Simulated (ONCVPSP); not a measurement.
**Rh: generating and testing an ONCV potential**

Do these settings give a usable potential? It is generated, then checked for transferability, scattering, ghosts and hardness.

Program: ONCVPSP 4.0.1.1 (patched build). Reference atom: PBEsol, scalar-relativistic, spherical and spin-unpolarised. All values are calculated.

## (1) Starting point

Typed settings, in words:

```json
{
  "element": "rhodium (Rh, Z = 45)",
  "type": "optimised norm-conserving Vanderbilt (ONCV)",
  "frozen core": "[Ar] 3d10",
  "valence charge": "17",
  "reference configuration": "4s2 4p6 4d7 (charge +2)",
  "partial waves": "4s: rc 1.40 bohr, ncon 4, nbas 8, qcut 9.6 1/bohr, 2 projectors, debl 3.9 Ha; 4p: rc 1.35 bohr, ncon 5, nbas 8, qcut 10.2 1/bohr, 3 projectors, debl 3.2 Ha; 4d: rc 1.50 bohr, ncon 5, nbas 9, qcut 5.7 1/bohr, 3 projectors, debl 3.6 Ha",
  "local potential": "polynomial inside 1.15 bohr (lpopt 5, dvloc0 3 Ha)",
  "core correction": "Teter function, fcfact 5, rcfact 1.3"
}
```

An earlier all-electron run gives the scale for the radii.

All-electron outer shells of the reference configuration (PBEsol, scalar-relativistic, ld1.x):

```json
{"shell": "4s", "level (eV)": "-103.37", "outermost node (bohr)": "0.47", "outermost maximum (bohr)": "0.88"}
{"shell": "4p", "level (eV)": "-71.18", "outermost node (bohr)": "0.47", "outermost maximum (bohr)": "0.94"}
{"shell": "4d", "level (eV)": "-25.74", "outermost node (bohr)": "0.46", "outermost maximum (bohr)": "1.13"}
{"shell": "5s", "level (eV)": "-19.59", "outermost node (bohr)": "1.17", "outermost maximum (bohr)": "2.32"}
{"shell": "5p", "level (eV)": "-13.63", "outermost node (bohr)": "1.31", "outermost maximum (bohr)": "2.80"}
```

## (2) Generation

File Rh.dat:

```
# ATOM AND REFERENCE CONFIGURATION
# atsym  z   nc   nv     iexc    psfile
  Rh 45.00    6    3  -116133      upf
#
#   n    l    f
    1    0    2.00
    2    0    2.00
    2    1    6.00
    3    0    2.00
    3    1    6.00
    3    2   10.00
    4    0    2.00
    4    1    6.00
    4    2    7.00
#
# PSEUDOPOTENTIAL AND OPTIMIZATION
# lmax
    2
#
#   l,   rc,      ep,       ncon, nbas, qcut
    0    1.40    0.00    4    8    9.60
    1    1.35    0.00    5    8   10.20
    2    1.50    0.00    5    9    5.70
#
# LOCAL POTENTIAL
# lloc, lpopt,  rc(5),   dvloc0
    4    5    1.15    3.00
#
# VANDERBILT-KLEINMAN-BYLANDER PROJECTORs
# l, nproj, debl
    0    2    3.90
    1    3    3.20
    2    3    3.60
#
# MODEL CORE CHARGE
# icmod, fcfact, rcfact
    3    5.00    1.30
#
# LOG DERIVATIVE ANALYSIS
# epsh1, epsh2, depsh
   -5.00    5.00    0.04
#
# OUTPUT GRID
# rlmax, drl
    6.00    0.01
#
# TEST CONFIGURATIONS
# ncnf
    4
# nvcnf
#   n    l    f
    4
    4    0    2.00
    4    1    6.00
    4    2    8.00
    5    0    1.00
#
    3
    4    0    2.00
    4    1    6.00
    4    2    8.00
#
    3
    4    0    2.00
    4    1    6.00
    4    2    6.00
#
    4
    4    0    2.00
    4    1    6.00
    4    2    8.50
    5    0    0.50
#
```

Run with:

```bash
$ oncvpsp.x < Rh.dat > Rh.out
```

The output, Rh.out (without the consistency checks and plot data):

```text
ONCVPSP  (Optimized Norm-Conservinng Vanderbilt PSeudopotential)
scalar-relativistic version 4.0.1.1, modified

#   n    l    f        energy (Ha)
    1    0    2.00    -8.4694826E+02
    2    0    2.00    -1.2345987E+02
    2    1    6.00    -1.1074636E+02
    3    0    2.00    -2.2690053E+01
    3    1    6.00    -1.8511263E+01
    3    2   10.00    -1.1824503E+01
    4    0    2.00    -3.7986939E+00
    4    1    6.00    -2.6160047E+00
    4    2    7.00    -9.4578934E-01

Reference configufation results
  iterations    24
  all-electron total energy (Ha)   -4.78073581D+03

Begin loop to  construct optimized pseudo wave functions
and semi-local pseudopoentials for all angular momenta

   Wellstate for l =  0  n =  6
     eigenvalue =   0.1013
     asymptotic potential =   0.6013
     half-point radius =  4.1035

Calculating optimized projector #   1

 for l=   0

    Fraction of norm inside rc  0.894214
    Optimizing pswf for qcut=   9.59 a_B^-1,  ecut=  45.97 Ha
    Residual kinetic energy error=  4.95D-07 Ha

    Energy error per electron        Cutoff
         Ha          eV             Ha
         0.01000     0.27211       25.20
         0.00100     0.02721       31.77
         0.00010     0.00272       36.95
         0.00001     0.00027       41.11

Calculating optimized projector #   2

 for l=   0

    Fraction of norm inside rc  0.032752
    Optimizing pswf for qcut=   9.59 a_B^-1,  ecut=  45.97 Ha
    Residual kinetic energy error=  4.16D-07 Ha

    Energy error per electron        Cutoff
         Ha          eV             Ha
         0.01000     0.27211       19.55
         0.00100     0.02721       28.26
         0.00010     0.00272       34.75
         0.00001     0.00027       40.05

   Wellstate for l =  1  n =  6
     eigenvalue =   0.5840
     asymptotic potential =   1.0840
     half-point radius =  3.6233

   Wellstate for l =  1  n =  7
     eigenvalue =   3.7840
     asymptotic potential =   4.2840
     half-point radius =  2.8369

Calculating optimized projector #   1

 for l=   1

    Fraction of norm inside rc  0.789072
    Optimizing pswf for qcut=  10.19 a_B^-1,  ecut=  51.88 Ha
    Residual kinetic energy error=  3.12D-05 Ha

    Energy error per electron        Cutoff
         Ha          eV             Ha
         0.01000     0.27211       31.01
         0.00100     0.02721       40.74
         0.00010     0.00272       47.91
         0.00001     0.00027       92.40

Calculating optimized projector #   2

 for l=   1

    Fraction of norm inside rc  0.035893
    Optimizing pswf for qcut=  10.19 a_B^-1,  ecut=  51.88 Ha
    Residual kinetic energy error=  6.82D-06 Ha

    Energy error per electron        Cutoff
         Ha          eV             Ha
         0.01000     0.27211       12.34
         0.00100     0.02721       34.48
         0.00010     0.00272       43.70
         0.00001     0.00027       50.88

Calculating optimized projector #   3

 for l=   1

    Fraction of norm inside rc  0.039277
    Optimizing pswf for qcut=  10.19 a_B^-1,  ecut=  51.88 Ha
    Residual kinetic energy error=  2.14D-05 Ha

    Energy error per electron        Cutoff
         Ha          eV             Ha
         0.01000     0.27211       23.87
         0.00100     0.02721       38.15
         0.00010     0.00272       46.51
         0.00001     0.00027       68.42

   Wellstate for l =  2  n =  6
     eigenvalue =   2.6542
     asymptotic potential =   3.1542
     half-point radius =  2.7168

   Wellstate for l =  2  n =  7
     eigenvalue =   6.2542
     asymptotic potential =   6.7542
     half-point radius =  2.6028

Calculating optimized projector #   1

 for l=   2

    Fraction of norm inside rc  0.606872
    Optimizing pswf for qcut=   5.69 a_B^-1,  ecut=  16.18 Ha
    Residual kinetic energy error=  3.31D-02 Ha

    Energy error per electron        Cutoff
         Ha          eV             Ha
         0.01000     0.27211       20.89
         0.00100     0.02721      107.30
         0.00010     0.00272      129.72
         0.00001     0.00027      142.26

Calculating optimized projector #   2

 for l=   2

    Fraction of norm inside rc  0.064919
    Optimizing pswf for qcut=   5.69 a_B^-1,  ecut=  16.18 Ha
    Residual kinetic energy error=  3.60D-02 Ha

    Energy error per electron        Cutoff
         Ha          eV             Ha
         0.01000     0.27211       19.92
         0.00100     0.02721       34.57
         0.00010     0.00272       69.76
         0.00001     0.00027      115.65

Calculating optimized projector #   3

 for l=   2

    Fraction of norm inside rc  0.069038
    Optimizing pswf for qcut=   5.69 a_B^-1,  ecut=  16.18 Ha
    Residual kinetic energy error=  1.23D-01 Ha

    Energy error per electron        Cutoff
         Ha          eV             Ha
         0.01000     0.27211       23.64
         0.00100     0.02721       30.93
         0.00010     0.00272       69.03
         0.00001     0.00027      156.60

Construct Vanderbilt / Kleinmman-Bylander projectors

B matrix Hermiticity error, ll=   0
   1   2   -4.0704E-04

  Orthonormal projector coefficients  1.5031E+01  7.9582E-01

B matrix Hermiticity error, ll=   1
   1   2   -3.3722E-04
   1   3    6.5332E-04
   2   3    1.1544E-04

  Orthonormal projector coefficients  1.0884E+01  1.9272E+00  2.1915E-01

B matrix Hermiticity error, ll=   2
   1   2   -3.3735E-04
   1   3    4.6178E-04
   2   3    1.9220E-04

  Orthonormal projector coefficients -7.2682E+00  7.0773E+00 -9.4727E-01

Model core correction analysis
  based on d2Exc/dn_idn_j

d2excae - all-electron derivatives

   -3.352839D-02   -3.010153D-02   -1.960269D-02
   -3.010173D-02   -2.828724D-02   -2.052127D-02
   -1.960294D-02   -2.052135D-02   -2.101731D-02

d2excps - pseudofunction derivatives with no core correction

   -3.966031D-02   -3.458227D-02   -2.164021D-02
   -3.458274D-02   -3.177453D-02   -2.236604D-02
   -2.164060D-02   -2.236616D-02   -2.215764D-02

rms 2nd derivative error    3.437193E-03

rmatch, rhocmatch    0.6620   18.8795

Teter function model core charge with specified parameters

d2excps - pseudofunction derivatives with core correction

   -3.257417D-02   -2.974809D-02   -1.978963D-02
   -2.974821D-02   -2.838822D-02   -2.104377D-02
   -1.978979D-02   -2.104382D-02   -2.165798D-02

rms 2nd derivative error    4.940685E-04

Pseudoatom total energy -109.322645

Diagnostic tests using Vanderbilt-Kleinman-Bylander pseudopotentials
  1 or more projectors used as specified by nproj input data

   l    rcore       rmatch      e in        delta e   norm test  slope test

   0   1.4066681   1.4493775  -3.7986939   0.0000042   1.0001789   1.0001823
   0   1.4066681   1.4493775   0.1013062   0.0000731   1.0004066   1.0004066

   1   1.3570747   1.3982784  -2.6160047  -0.0000014   1.0001707   1.0001992
   1   1.3570747   1.3982784   0.5839953   0.0000782   1.0004351   1.0004351
   1   1.3570747   1.3982784   3.7839953   0.0002730   1.0004782   1.0004782

   2   1.5023441   1.5479585  -0.9457893  -0.0000088   1.0001098   1.0001078
   2   1.5023441   1.5479585   2.6542107   0.0000490   1.0003731   1.0003731
   2   1.5023441   1.5479585   6.2542107   0.0002270   1.0004828   1.0004828

 Testing for bound ghosts
   n   l    E NL Schr. Eq   E Basis Diag.   E Cutoff

   1   0       -3.798690       -3.798687    133.28

   2   1       -2.616006       -2.615949    214.84

   3   2       -0.945798       -0.943531    245.45

 Testing for highly-localized positive-energy ghosts
       l    <radius>/rc     E Basis Diag.   E Cutoff

       0        0.976567       15.050854    133.28  WARNING - GHOST(+)

Test configuration 0

   n   l     f        eae           eps        diff
   1   0  2.0000 -846.94825661
   2   0  2.0000 -123.45987137
   2   1  6.0000 -110.74636260
   3   0  2.0000  -22.69005348
   3   1  6.0000  -18.51126333
   3   2 10.0000  -11.82450257
   4   0  2.0000   -3.79869385   -3.79868966    4.20D-06
   4   1  6.0000   -2.61600467   -2.61600606   -1.39D-06
   4   2  7.0000   -0.94578934   -0.94579819   -8.84D-06

    Total energies and differences
      AE_ref= -4.78073581D+03  AE_tst= -4.78073581D+03  dif=  0.00D+00
      PS_ref= -1.09322645D+02  PS_tst= -1.09322645D+02  dif= -4.26D-14
      PSP excitation error=  4.26D-14

Test configuration 1

   n   l     f        eae           eps        diff
   1   0  2.0000 -846.17045429
   2   0  2.0000 -122.68211064
   2   1  6.0000 -109.96865869
   3   0  2.0000  -21.91315943
   3   1  6.0000  -17.73438401
   3   2 10.0000  -11.04751000
   4   0  2.0000   -3.02928106   -3.02918778    9.33D-05
   4   1  6.0000   -1.85141641   -1.85137446    4.19D-05
   4   2  8.0000   -0.21877864   -0.21879056   -1.19D-05
   5   0  1.0000   -0.15897003   -0.15895027    1.98D-05

    Total energies and differences
      AE_ref= -4.78073581D+03  AE_tst= -4.78172702D+03  dif= -9.91D-01
      PS_ref= -1.09322645D+02  PS_tst= -1.10313941D+02  dif= -9.91D-01
      PSP excitation error=  8.86D-05

Test configuration 2

   n   l     f        eae           eps        diff
   1   0  2.0000 -846.45161245
   2   0  2.0000 -122.95905032
   2   1  6.0000 -110.24585141
   3   0  2.0000  -22.19150740
   3   1  6.0000  -18.01271949
   3   2 10.0000  -11.32548013
   4   0  2.0000   -3.31145919   -3.31174769   -2.88D-04
   4   1  6.0000   -2.13492264   -2.13506666   -1.44D-04
   4   2  8.0000   -0.49932133   -0.49933558   -1.42D-05

    Total energies and differences
      AE_ref= -4.78073581D+03  AE_tst= -4.78145278D+03  dif= -7.17D-01
      PS_ref= -1.09322645D+02  PS_tst= -1.10039677D+02  dif= -7.17D-01
      PSP excitation error=  5.91D-05

Test configuration 3

   n   l     f        eae           eps        diff
   1   0  2.0000 -847.52548216
   2   0  2.0000 -124.04322160
   2   1  6.0000 -111.32935603
   3   0  2.0000  -23.26734875
   3   1  6.0000  -19.08854845
   3   2 10.0000  -12.40275555
   4   0  2.0000   -4.35255054   -4.35194922    6.01D-04
   4   1  6.0000   -3.16069344   -3.16025568    4.38D-04
   4   2  6.0000   -1.45137944   -1.45106965    3.10D-04

    Total energies and differences
      AE_ref= -4.78073581D+03  AE_tst= -4.77954171D+03  dif=  1.19D+00
      PS_ref= -1.09322645D+02  PS_tst= -1.08128564D+02  dif=  1.19D+00
      PSP excitation error=  1.29D-05

Test configuration 4

   n   l     f        eae           eps        diff
   1   0  2.0000 -846.11029423
   2   0  2.0000 -122.61859793
   2   1  6.0000 -109.90538708
   3   0  2.0000  -21.85031157
   3   1  6.0000  -17.67152825
   3   2 10.0000  -10.98440020
   4   0  2.0000   -2.96974377   -2.96994267   -1.99D-04
   4   1  6.0000   -1.79414072   -1.79422925   -8.85D-05
   4   2  8.5000   -0.17347130   -0.17346062    1.07D-05
   5   0  0.5000   -0.14051135   -0.14048968    2.17D-05

    Total energies and differences
      AE_ref= -4.78073581D+03  AE_tst= -4.78175011D+03  dif= -1.01D+00
      PS_ref= -1.09322645D+02  PS_tst= -1.10337017D+02  dif= -1.01D+00
      PSP excitation error=  6.96D-05
```

Run time: 8.9 s. Hardware: 1 thread of Neoverse-N1, shared host.

All-electron and pseudo partial waves u(r) = r·R(r), from the program's wave files:

| r (bohr) | 4s AE | 4s PS | 4d AE | 4d PS |
| --- | --- | --- | --- | --- |
| 0.075 | 0.3616 | 0.0288 | -0.1124 | 0.0009 |
| 0.150 | 0.1309 | 0.0726 | -0.3349 | 0.0080 |
| 0.225 | -0.4559 | 0.1432 | -0.4372 | 0.0290 |
| 0.300 | -0.6506 | 0.2460 | -0.3870 | 0.0714 |
| 0.375 | -0.4627 | 0.3792 | -0.2353 | 0.1378 |
| 0.450 | -0.0863 | 0.5340 | -0.0378 | 0.2238 |
| 0.525 | 0.3200 | 0.6966 | 0.1663 | 0.3225 |
| 0.600 | 0.6687 | 0.8510 | 0.3541 | 0.4292 |
| 0.675 | 0.9252 | 0.9821 | 0.5143 | 0.5419 |
| 0.750 | 1.0872 | 1.0785 | 0.6431 | 0.6565 |
| 0.825 | 1.1661 | 1.1337 | 0.7407 | 0.7621 |
| 0.900 | 1.1798 | 1.1471 | 0.8099 | 0.8446 |
| 0.975 | 1.1461 | 1.1225 | 0.8544 | 0.8939 |
| 1.050 | 1.0810 | 1.0675 | 0.8786 | 0.9109 |
| 1.125 | 0.9972 | 0.9911 | 0.8865 | 0.9057 |
| 1.200 | 0.9041 | 0.9021 | 0.8816 | 0.8895 |
| 1.275 | 0.8088 | 0.8083 | 0.8669 | 0.8688 |
| 1.350 | 0.7156 | 0.7155 | 0.8448 | 0.8450 |
| 1.425 | 0.6276 | 0.6275 | 0.8175 | 0.8174 |
| 1.500 | 0.5465 | 0.5464 | 0.7865 | 0.7864 |
| 1.575 | 0.4730 | 0.4729 | 0.7530 | 0.7529 |
| 1.650 | 0.4072 | 0.4071 | 0.7180 | 0.7180 |
| 1.725 | 0.3490 | 0.3489 | 0.6824 | 0.6823 |
| 1.800 | 0.2980 | 0.2980 | 0.6466 | 0.6465 |
| 1.875 | 0.2537 | 0.2536 | 0.6111 | 0.6111 |
| 1.950 | 0.2153 | 0.2152 | 0.5763 | 0.5763 |

Densities times 4π (e/bohr³); a dash where the program caps the true core:

```
r (bohr)  pseudo valence  true core  model core
   0.075          0.3801          –       92.15
   0.225           1.872          –       75.94
   0.375           6.258          –       51.19
   0.525           12.95      83.78       27.76
   0.675            18.3      16.36       11.74
   0.825           19.45      2.995       3.661
   0.975           16.11     0.5404      0.7466
   1.125           11.01    0.09881     0.07205
   1.275           6.932    0.01845   0.0002061
   1.425           4.279   0.003521     0.00199
   1.575           2.627  0.0006911   0.0006485
   1.725           1.619  0.0001372   3.452e-07
   1.875           1.007  2.787e-05   9.011e-05
```

## (3) Transferability, from the output's test configurations

Energies count from the reference configuration 4s2 4p6 4d7; the error is all-electron less pseudo.

```tsv
valence configuration	charge	ΔE all-electron (eV)	error AE − PS (meV)
4s2 4p6 4d8 5s1	0	-26.972	+2.4
4s2 4p6 4d8	+1	-19.510	+1.6
4s2 4p6 4d6	+3	32.493	+0.4
4s2 4p6 4d8.5 5s0.5	0	-27.601	+1.9
```

## (4) Does it scatter like the atom?

Taken from the files of the generation run. The phase is arctan(r·R′/R) of the radial function R, unwrapped, with energies in Ha. A pole is an energy at which the radial function vanishes at the test radius. The pseudo phase is shifted by a multiple of π to meet the all-electron one at the reference energy. Levels narrower than the energy grid can be missing from the poles. The last column is the largest difference on the grid between −0.5 and +0.5 Ha.

```tsv
channel	radius (bohr)	reference (Ha)	poles AE	poles PS	window around the reference with phases within 0.05 rad (Ha)	largest difference near zero (rad)
s	1.42	-3.80	-2.77	-2.77	the whole range	0.000
p	1.37	-2.62	-0.94	-0.94	the whole range	0.000
d	1.52	-0.95	0.68	0.68	the whole range	0.000
```

Phases (rad) along the scan:

```csv
E (Ha),d AE,d PS,s AE,s PS
-4.96,1.244,1.244,0.222,0.221
-4.48,1.210,1.210,-0.670,-0.670
-4.00,1.163,1.163,-1.184,-1.184
-3.52,1.095,1.095,-1.406,-1.406
-3.04,0.989,0.989,-1.524,-1.524
-2.56,0.799,0.799,-1.602,-1.602
-2.08,0.410,0.410,-1.662,-1.662
-1.60,-0.311,-0.311,-1.714,-1.714
-1.12,-0.938,-0.938,-1.764,-1.764
-0.64,-1.249,-1.249,-1.818,-1.818
-0.16,-1.411,-1.411,-1.881,-1.881
0.32,-1.513,-1.513,-1.962,-1.962
0.80,-1.588,-1.588,-2.073,-2.074
1.28,-1.651,-1.651,-2.244,-2.244
1.76,-1.712,-1.712,-2.527,-2.528
2.24,-1.779,-1.779,-2.984,-2.986
2.72,-1.864,-1.864,-3.522,-3.526
3.20,-1.986,-1.986,-3.919,-3.922
3.68,-2.194,-2.194,-4.155,-4.159
4.16,-2.607,-2.607,-4.299,-4.302
4.64,-3.320,-3.320,-4.393,-4.396
```

## (5) Convergence and ghost test

Read off the output, the cutoffs (Ha) at which the residual kinetic energy of the hardest occupied pseudo-wave falls to 1 and 0.1 mHa per electron: 107 Ha and 130 Ha.

The program's own ghost test: no bound ghost flagged; GHOST(+) flagged for s at 409.6 eV.

Cutoff (Ha) at which the first wave of each channel reaches a given error (Ha per electron):

```csv
error,s,p,d
1.0e-02,25.2,31.0,20.9
3.2e-03,28.7,36.6,60.1
1.0e-03,31.8,40.7,107.3
3.2e-04,34.4,44.5,120.9
1.0e-04,36.9,47.9,129.7
3.2e-05,39.1,52.9,136.7
1.0e-05,41.1,92.4,142.3
```

## (6) Summary of results

| quantity | value |
| --- | --- |
| cutoffs for 1 and 0.1 mHa per electron, occupied waves | 107 Ha and 130 Ha |
| bound ghosts | none found |
| GHOST(+) flags | s at 410 eV |
| largest test error (AE − PS) | +2.4 meV, for 4s2 4p6 4d8 5s1 |
| largest phase difference near zero energy, channels read | 0.000 rad |
| rms error of d²Exc/dn², without and with the model core | 3.44 and 0.49 mHa |

In words: The worst unpolarised test, 4s2 4p6 4d8 5s1, is off by 2.4 meV on 27.0 eV; by total energies transferability rates as very good. The potential is very hard: the looser tolerance needs 107 Ha. At the looser tolerance the 4d wave is the slowest; 4p needs 41 Ha. The program's ghost test flags no bound state. Near zero energy the phases of the channels with partial waves agree within 0.001 rad. The program also flags highly localised states, GHOST(+) (s). These are tests on the free atom; a crystal test is still owed.
